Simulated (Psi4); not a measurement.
**C2H3IO (acetyl iodide) at wB97X-V/def2-SVP (core potential)**

What is the vertical singlet–triplet gap of C2H3IO (acetyl iodide) at wB97X-V/def2-SVP (core potential)? 

The results are computed with Psi4 1.11.

4 further runs of the same task are left out: 4 that didn't finish.

### Step 1. The structure to begin with

C2H3IO has 7 atoms, charge 0, and is taken as a singlet. As SMILES, `CC(=O)I`. The shape is that of a PBE0-D4/def2-TZVP optimisation.

Bond lengths: C1–C2 1.492 Å, C2–O3 1.175 Å, C2–I4 2.199 Å, C1–H5 1.090 Å, C1–H6 1.091 Å, C1–H7 1.091 Å. Angles: C1–C2–O3 128.0°, C1–C2–I4 111.9°, O3–C2–I4 120.1°, C2–C1–H5 109.4°, C2–C1–H6 109.1°, C2–C1–H7 109.2°, H5–C1–H6 110.8°, H5–C1–H7 110.9°, H6–C1–H7 107.4°.

### Step 2. A single-point energy at wB97X-V/def2-SVP (core potential)

Input file c2h3io.xyz:

```xyz
7
C2H3IO
C      0.277370     0.648510     0.166290
C     -0.028820    -0.802950     0.010000
O      0.563400    -1.718600     0.448230
I     -1.828630    -1.133420    -1.209190
H      1.171460     0.766400     0.779250
H      0.422220     1.091970    -0.820090
H     -0.576990     1.148110     0.625510
```

Input file run.py:

```python
import numpy as np
from ase.calculators.psi4 import Psi4
from ase.io import read

mol = read('c2h3io.xyz')
calc = Psi4(atoms=mol, method='wb97x-v', basis='def2-SVP', memory='2200MB', num_threads=1, charge=0, multiplicity=1, label='psi4-calc')
calc.psi4.set_options({'puream': True, 'e_convergence': 1e-09, 'd_convergence': 1e-08, 'scf_type': 'pk', 'dft_radial_points': 99, 'dft_spherical_points': 590})
mol.calc = calc

print(f'energy: {mol.get_potential_energy():.6f} eV')
```

The run is started by

```bash
$ python run.py
```

psi4-calc.dat (excerpt; [...] marks lines left out):

```text
[...]
    !!!  WARNING: ECP capability is in beta. Please check occupations closely.  !!!
[...]
  Running in c1 symmetry.
[...]
  Nuclear repulsion =  172.521789795814897
[...]
  Multiplicity = 1
[...]
  Nalpha       = 24
  Nbeta        = 24
[...]
    Number of basis functions: 83
[...]
   @RKS iter   1:  -450.57822681414234   -3.47994e+00   7.12435e-03 ADIIS/DIIS
[...]
   @RKS iter  13:  -450.76459042289326   -8.92442e-12   7.97280e-09 DIIS
[...]
    Orbital Energies [Eh]
    ---------------------
    Doubly Occupied:
       1A    -19.268019     2A    -10.436355     3A    -10.323531
       4A     -6.939473     5A     -4.972581     6A     -4.959412
       7A     -4.958346     8A     -2.025823     9A     -2.021828
      10A     -2.021006    11A     -2.009917    12A     -2.009901
      13A     -1.228228    14A     -0.917416    15A     -0.825341
      16A     -0.668774    17A     -0.603386    18A     -0.597417
      19A     -0.592006    20A     -0.520275    21A     -0.513165
      22A     -0.375045    23A     -0.362450    24A     -0.357134
[...]
  @RKS Final Energy:  -450.76459042289326
   => Energetics <=
    Nuclear Repulsion Energy =            172.5217897958148967
    One-Electron Energy =               -1068.2530810739815479
    Two-Electron Energy =                 474.5064900575078468
    DFT Exchange-Correlation Energy =     -29.7257111212994971
    Empirical Dispersion Energy =           0.0000000000000000
    VV10 Nonlocal Energy =                  0.1859219190650188
    Total Energy =                       -450.7645904228932636
[...]
 Multipole Moments:
 ------------------------------------------------------------------------------------
     Multipole            Electronic (a.u.)      Nuclear  (a.u.)        Total (a.u.)
 ------------------------------------------------------------------------------------
 L = 1.  Multiply by 2.5417464519 to convert [e a0] to [Debye]
 Dipole X            :        -43.5231038           43.7940681            0.2709643
 Dipole Y            :        -14.1956135           15.2296697            1.0340562
 Dipole Z            :        -29.2503537           29.3973936            0.1470399
 Magnitude           :                                                    1.0790341
[...]
```

The script printed:

```text
energy: -12265.929276 eV
```

It took 1.8 min on 1 thread of AMD EPYC 7B13 (Zen 3), shared host; peak memory 1.1 GiB.

### Step 3. The triplet at the same level

Input file c2h3io.json:

```json
{
 "schema_name": "qcschema_input",
 "schema_version": 1,
 "molecule": {
  "schema_name": "qcschema_molecule",
  "schema_version": 2,
  "symbols": ["C", "C", "O", "I", "H", "H", "H"],
  "geometry": [0.52415334, 1.22550629, 0.31424256, -0.05446191, -1.51735559, 0.01889726, 1.0646717, -3.24768332, 0.84703194, -3.45560988, -2.14185338, -2.28503793, 2.21373857, 1.4482861, 1.47256908, 0.79788016, 2.06352424, -1.5497455, -1.09035308, 2.16961346, 1.18204259],
  "molecular_charge": 0,
  "molecular_multiplicity": 3,
  "fix_symmetry": "c1",
  "fix_com": true,
  "fix_orientation": true
 },
 "driver": "energy",
 "model": {
  "method": "wb97x-v",
  "basis": "def2-SVP"
 },
 "keywords": {
  "reference": "uks",
  "puream": true,
  "e_convergence": 1e-09,
  "d_convergence": 1e-08,
  "scf_type": "pk",
  "dft_radial_points": 99,
  "dft_spherical_points": 590,
  "maxiter": 100
 }
}
```

The run is started by

```bash
$ psi4 --qcschema c2h3io.json -n 1 --memory 2200MB
```

stdout (excerpt; [...] marks lines left out):

```text
[...]
    !!!  WARNING: ECP capability is in beta. Please check occupations closely.  !!!
[...]
  Running in c1 symmetry.
[...]
  Nuclear repulsion =  172.521789890691906
[...]
  Multiplicity = 3
[...]
  Nalpha       = 25
  Nbeta        = 23
[...]
    Number of basis functions: 83
[...]
   @UKS iter   1:  -450.34448510442985   -3.24106e+00   7.63993e-03 ADIIS/DIIS
[...]
   @UKS iter  31:  -450.60559024924532   -1.18803e-11   6.16068e-09 DIIS
[...]
   @S^2 Observed:                2.016615949E+00
[...]
    Orbital Energies [Eh]
    ---------------------
    Alpha Occupied:
       1A    -19.292554     2A    -10.346606     3A    -10.318888
       4A     -6.969492     5A     -5.007280     6A     -4.986706
       7A     -4.985990     8A     -2.059283     9A     -2.053440
      10A     -2.052755    11A     -2.035900    12A     -2.035900
      13A     -1.247330    14A     -0.903897    15A     -0.842973
      16A     -0.676927    17A     -0.619889    18A     -0.600892
      19A     -0.591613    20A     -0.523701    21A     -0.523359
      22A     -0.412396    23A     -0.387001    24A     -0.379811
      25A     -0.217393
    Alpha Virtual:
[...]
  @UKS Final Energy:  -450.60559024924532
   => Energetics <=
    Nuclear Repulsion Energy =            172.5217898906919061
    One-Electron Energy =               -1067.8178077501324879
    Two-Electron Energy =                 474.2458379428844637
    DFT Exchange-Correlation Energy =     -29.7413115810351130
    Empirical Dispersion Energy =           0.0000000000000000
    VV10 Nonlocal Energy =                  0.1859012483458765
    Total Energy =                       -450.6055902492453242
[...]
 Multipole Moments:
 ------------------------------------------------------------------------------------
     Multipole            Electronic (a.u.)      Nuclear  (a.u.)        Total (a.u.)
 ------------------------------------------------------------------------------------
 L = 1.  Multiply by 2.5417464519 to convert [e a0] to [Debye]
 Dipole X            :         73.0104052          -73.1334592           -0.1230540
 Dipole Y            :         76.2818004          -75.5974731            0.6843274
 Dipole Z            :         47.1366014          -47.2459876           -0.1093862
 Magnitude           :                                                    0.7038548
[...]
```

The result, in JSON:

```text
{
 "driver": "energy",
 "model": {
  "method": "wb97x-v",
  "basis": "def2-SVP"
 },
 "success": true,
 "return_result": -450.6055902492453,
 "properties": {
  "calcinfo_nbasis": 83,
  "calcinfo_nmo": 83,
  "calcinfo_nalpha": 25,
  "calcinfo_nbeta": 23,
  "calcinfo_natom": 7,
  "nuclear_repulsion_energy": 172.5217898906919,
  "return_energy": -450.6055902492453,
  "scf_one_electron_energy": -1067.8178077501325,
  "scf_two_electron_energy": 474.24583794288446,
  "scf_vv10_energy": 0.18590124834587654,
  "scf_xc_energy": -29.741311581035113,
  "scf_dipole_moment": [-0.1230539768997545, 0.6843273800064935, -0.10938620884062544],
  "scf_total_energy": -450.6055902492453,
  "scf_iterations": 31
 }
}
```

Run time: 4.8 min. Hardware: 1 thread of AMD EPYC 7B13 (Zen 3), shared host; peak memory 1.1 GiB.

### Step 4. Outcome

At wB97X-V/def2-SVP (core potential):

| quantity | value |
| --- | --- |
| singlet: total energy | -450.76459 Eh |
| singlet: dipole moment | 2.74 D |
| singlet: HOMO energy | -9.72 eV |
| singlet: LUMO energy | 1.28 eV |
| singlet: HOMO–LUMO gap | 11.00 eV |
| triplet: total energy | -450.60559 Eh |
| triplet: dipole moment | 1.79 D |
| triplet: HOMO energy (highest over α and β) | -5.92 eV |
| triplet: LUMO energy (lowest over α and β) | -3.25 eV |
| triplet: ⟨S²⟩ | 2.017 |
| vertical energy of the triplet above the singlet | 4.327 eV |

In words: At this shape the triplet lies 4.33 eV (417 kJ/mol) above the singlet.
